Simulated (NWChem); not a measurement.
```csv
,SMILES,formula,geometry optimised at
A,[Al]([OH])([OH])[Cl],AlH2O2Cl,PBE0/def2-SVP
B,CCOCC,C4H10O,PBE-D3(BJ)/def2-SVP
C,C=C=C[C@H](F)Cl,C4H4ClF,B3LYP/6-31G* (spherical d)
D,[Cl][TiH]([Cl])[Cl],TiHCl3,PBE0/def2-SVP
```

### Question
Rank by dipole moment, lowest first, as NWChem gives it at PBE/6-31G*. Flexible species stand in one conformer each, which need not be the lowest.

### Answer
D (0.42 D), B (1.03 D), A (2.21 D), C (2.68 D)
